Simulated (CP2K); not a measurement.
# CH4BNO (SMILES OC1BN1) at AM1

What is the vertical electron affinity of CH4BNO at AM1? 

The calculation is run with CP2K 2026.2.

4 further runs of the same task are left out: 4 set aside as unsound or not needed.

**1. The molecule**

CH4BNO has 8 atoms, charge 0, and is taken as a singlet. As SMILES, `OC1BN1`. Geometry: relaxed at GFN2-xTB. This is one conformer, not always the lowest.

Bond lengths: O1–C2 1.402 Å, C2–B3 1.552 Å, C2–N4 1.450 Å, B3–N4 1.350 Å, O1–H5 0.965 Å, C2–H6 1.095 Å, B3–H7 1.149 Å, N4–H8 1.002 Å. Some angles: O1–C2–B3 120.7°, O1–C2–N4 116.9°, B3–C2–N4 53.3°, C2–B3–N4 59.5°, C2–N4–B3 67.2°, O1–C2–H6 111.8°, B3–C2–H6 125.0°, N4–C2–H6 114.9°, C2–O1–H5 110.0°, C2–B3–H7 156.3°.

**2. Energy and forces at AM1**

The input, calc.inp:

```
&GLOBAL
   PROJECT_NAME calc
   RUN_TYPE ENERGY_FORCE
   PRINT_LEVEL MEDIUM
&END GLOBAL
&FORCE_EVAL
   METHOD Quickstep
   &DFT
      &QS
         METHOD AM1
         EPS_DEFAULT 1.0E-10
         &SE
            &COULOMB
               CUTOFF [angstrom] 50
               RC_RANGE [angstrom] 0
            &END COULOMB
            &EXCHANGE
               CUTOFF [angstrom] 50
               RC_RANGE [angstrom] 0
            &END EXCHANGE
         &END SE
      &END QS
      &POISSON
         PERIODIC NONE
         POISSON_SOLVER ANALYTIC
      &END POISSON
      &SCF
         SCF_GUESS ATOMIC
         EPS_SCF 1.0E-06
         MAX_SCF 150
         ADDED_MOS 4
         &DIAGONALIZATION
            ALGORITHM STANDARD
         &END DIAGONALIZATION
         &MIXING
            METHOD DIRECT_P_MIXING
            ALPHA 0.4
         &END MIXING
      &END SCF
      &PRINT
         &MOMENTS
            PERIODIC F
            REFERENCE COM
            MAX_MOMENT 1
         &END MOMENTS
         &MO ON
            ENERGIES T
            OCCUPATION_NUMBERS T
            NDIGITS 6
            &EACH
               QS_SCF 0
            &END EACH
            ADD_LAST NUMERIC
         &END MO
         &HIRSHFELD OFF
         &END HIRSHFELD
      &END PRINT
   &END DFT
   &SUBSYS
      &CELL
         ABC 19.4 18.7 18.1
         PERIODIC NONE
      &END CELL
      &COORD
         O     -0.367680     1.109170    -1.059810
         C      0.031340     0.522160     0.149740
         B      1.076220    -0.625060     0.165930
         N     -0.238460    -0.893170     0.312140
         H     -1.316870     1.284460    -1.044390
         H     -0.232620     1.144390     1.011020
         H      2.121190    -1.097730     0.096560
         H     -1.073110    -1.444230     0.368800
      &END COORD
      &TOPOLOGY
         &CENTER_COORDINATES
         &END CENTER_COORDINATES
      &END TOPOLOGY
   &END SUBSYS
   &PRINT
      &FORCES ON
      &END FORCES
   &END PRINT
&END FORCE_EVAL
```

Launch:

```console
$ OMP_NUM_THREADS=1 cp2k.psmp -i calc.inp > calc.out 2>&1
```

Standard output:

```text
CP2K| version string:                                       CP2K version 2026.2
[...]
 GLOBAL| Method name                                                        CP2K
[...]
 GLOBAL| Run type                                                   ENERGY_FORCE
[...]
                             - Atoms:                                          8
[...]
                             - Spherical basis functions:                     20
[...]
 Number of electrons:                                                         22
[...]
     1 P_Mix/Diag. 0.40E+00    0.0     0.81526557       -22.3224148156 -2.23E+01
[...]
    16 DIIS/Diag.  0.21E-06    0.0     0.00000025       -28.6297999091 -2.88E-12
  *** SCF run converged in    16 steps ***
  Core-core repulsion energy [eV]:                           1343.41370439049524
  Core Hamiltonian energy [eV]:                             -1261.54089550376625
  Two-electron integral energy [eV]:                        -1721.85856789963645
  Electronic energy [eV]:                                   -2122.47017945358448
  Total energy [eV]:                                         -779.05647506308924
  Atomic reference energy [eV]:                               778.44132105626488
  Heat of formation [kcal/mol]:                               -14.18578952229649
[...]
 SE_DIPOLE| Moment [Debye]          1.13483273       1.17934102      -1.23095646
 SE_DIPOLE| Derivative [a.u.]       0.00000000       0.00000000       0.00000000
 ENERGY| Total FORCE_EVAL ( QS ) energy [hartree]            -28.629799909106399
 FORCES| Atomic forces [hartree/bohr]
 FORCES|   Atom     x               y               z               |f|
 FORCES|      1  1.03616258E-02  1.72306916E-03 -5.91952989E-03   1.20570764E-02
 FORCES|      2 -1.96624522E-02  6.02977156E-03 -7.69019318E-03   2.19569862E-02
 FORCES|      3 -4.04439335E-02 -1.15008876E-02  3.62768905E-04   4.20489450E-02
 FORCES|      4  5.11161419E-03 -1.03442884E-02  7.05529735E-04   1.15598735E-02
 FORCES|      5  2.76268709E-04 -1.20278275E-03  5.55296869E-03   5.68845075E-03
 FORCES|      6  9.90324396E-05  9.64361972E-03  8.99054517E-03   1.31848061E-02
 FORCES|      7  1.96326023E-02 -5.51857994E-03 -9.87394383E-04   2.04173638E-02
 FORCES|      8  2.46252422E-02  1.11700783E-02 -1.01469505E-03   2.70592463E-02
 FORCES| Sum     2.63677968E-16 -1.55431223E-15  2.37657116E-16
 FORCES| Total atomic force                                       1.59433168E-15
[...]
```

Run time: 1.1 s. Hardware: 1 thread of AMD EPYC 7R43 (Zen 3), shared host; peak memory 0.18 GiB.

**3. The doublet anion, same level**

The input, run.inp:

```
&GLOBAL
  PROJECT_NAME run
  RUN_TYPE ENERGY_FORCE
  PRINT_LEVEL MEDIUM
&END

&FORCE_EVAL
  METHOD QS
  &DFT
    CHARGE -1
    MULTIPLICITY 2
    UNRESTRICTED_KOHN_SHAM T
    &QS
      METHOD AM1
      EPS_DEFAULT 1.0E-10
      &SE
        &COULOMB
          CUTOFF [angstrom] 50
          RC_RANGE [angstrom] 0
        &END
        &EXCHANGE
          CUTOFF [angstrom] 50
          RC_RANGE [angstrom] 0
        &END
      &END
    &END
    &POISSON
      PERIODIC NONE
      POISSON_SOLVER ANALYTIC
    &END
    &SCF
      SCF_GUESS ATOMIC
      EPS_SCF 1.0E-06
      MAX_SCF 150
      &DIAGONALIZATION
        ALGORITHM STANDARD
      &END
      &MIXING
        METHOD DIRECT_P_MIXING
        ALPHA 0.4
      &END
    &END
    &PRINT
      &MOMENTS
        PERIODIC F
        REFERENCE COM
        MAX_MOMENT 1
      &END
      &MO ON
        ENERGIES T
        OCCUPATION_NUMBERS T
        NDIGITS 6
        &EACH
          QS_SCF 0
        &END
        ADD_LAST NUMERIC
      &END
      &HIRSHFELD OFF
      &END
    &END
  &END
  &SUBSYS
    &CELL
      ABC 19.4 18.7 18.1
      PERIODIC NONE
    &END
    &COORD
      O     -0.367680     1.109170    -1.059810
      C      0.031340     0.522160     0.149740
      B      1.076220    -0.625060     0.165930
      N     -0.238460    -0.893170     0.312140
      H     -1.316870     1.284460    -1.044390
      H     -0.232620     1.144390     1.011020
      H      2.121190    -1.097730     0.096560
      H     -1.073110    -1.444230     0.368800
    &END
    &TOPOLOGY
      &CENTER_COORDINATES
      &END
    &END
  &END
  &PRINT
    &FORCES ON
    &END
  &END
&END
```

Launch:

```console
$ OMP_NUM_THREADS=1 cp2k.psmp -i run.inp > run.out 2>&1
```

Standard output:

```text
CP2K| version string:                                       CP2K version 2026.2
[...]
 GLOBAL| Method name                                                        CP2K
[...]
 GLOBAL| Run type                                                   ENERGY_FORCE
[...]
                             - Atoms:                                          8
[...]
                             - Spherical basis functions:                     20
[...]
 Number of electrons:                                                         12
[...]
     1 P_Mix/Diag. 0.40E+00    0.0     0.49220166       -22.5369750213 -2.25E+01
[...]
    33 DIIS/Diag.  0.21E-06    0.0     0.00000093       -28.5740363356  4.42E-12
  *** SCF run converged in    33 steps ***
  Core-core repulsion energy [eV]:                           1343.41370439049524
  Core Hamiltonian energy [eV]:                             -1279.72351315245419
  Two-electron integral energy [eV]:                        -1682.45852459655225
  Electronic energy [eV]:                                   -2120.95277545073031
  Total energy [eV]:                                         -777.53907106023519
  Atomic reference energy [eV]:                               778.44132105626488
  Heat of formation [kcal/mol]:                                20.80638083825851
[...]
 SE_DIPOLE| Moment [Debye]          4.03429709      -0.84378009       0.36051191
 SE_DIPOLE| Derivative [a.u.]       0.00000000       0.00000000       0.00000000
 ENERGY| Total FORCE_EVAL ( QS ) energy [hartree]            -28.574036335640134
 FORCES| Atomic forces [hartree/bohr]
 FORCES|   Atom     x               y               z               |f|
 FORCES|      1  2.48527351E-03  7.59056359E-03 -6.23885181E-03   1.01349155E-02
 FORCES|      2 -3.72215140E-02  2.38132841E-02 -1.32307273E-02   4.61255434E-02
 FORCES|      3 -1.75703511E-02 -1.28330758E-02  2.81566622E-02   3.55837421E-02
 FORCES|      4 -7.23629735E-03 -1.00667585E-02  2.44390278E-03   1.26363083E-02
 FORCES|      5 -3.79331470E-03 -2.26366316E-03  2.44958186E-03   5.05112449E-03
 FORCES|      6 -2.91032942E-03  9.67486646E-03  7.96220420E-03   1.28635047E-02
 FORCES|      7  5.38793192E-02 -2.77982739E-02 -1.63534397E-02   6.27945862E-02
 FORCES|      8  1.23672139E-02  1.18830572E-02 -5.18933224E-03   1.79188225E-02
 FORCES| Sum     1.66533454E-16 -2.77555756E-16  1.36002321E-15
 FORCES| Total atomic force                                       1.39801062E-15
[...]
```

Run time: 1.1 s. Hardware: 1 thread of AMD EPYC 7R43 (Zen 3), shared host; peak memory 0.18 GiB.

**4. What came out**

Level: AM1.

| quantity | value |
| --- | --- |
| singlet CH4BNO: total energy | -28.62980 Eh |
| singlet CH4BNO: dipole moment | 2.05 D |
| singlet CH4BNO: HOMO energy | -10.24 eV |
| singlet CH4BNO: LUMO energy | 1.87 eV |
| singlet CH4BNO: HOMO–LUMO gap | 12.12 eV |
| singlet CH4BNO: heat of formation at this unrelaxed shape | -14.2 kcal/mol |
| singlet CH4BNO: largest force on an atom | 2.162 eV/Å |
| doublet anion: total energy | -28.57404 Eh |
| doublet anion: HOMO energy (highest over α and β) | 1.13 eV |
| doublet anion: heat of formation at this unrelaxed shape | 20.8 kcal/mol |
| doublet anion: largest force on an atom | 3.229 eV/Å |
| vertical electron affinity (to the doublet anion) | -1.517 eV |

**Reading.** The anion lies 1.52 eV (146 kJ/mol) above the neutral: the electron isn't bound at this level. The largest force (singlet CH4BNO) is 2.16 eV/Å: the shape isn't a stationary point for this species at this level. The HOMO (doublet anion) lies at positive energy, 1.13 eV: the electron is unbound at this level or held by a compact basis; values depend on the basis.
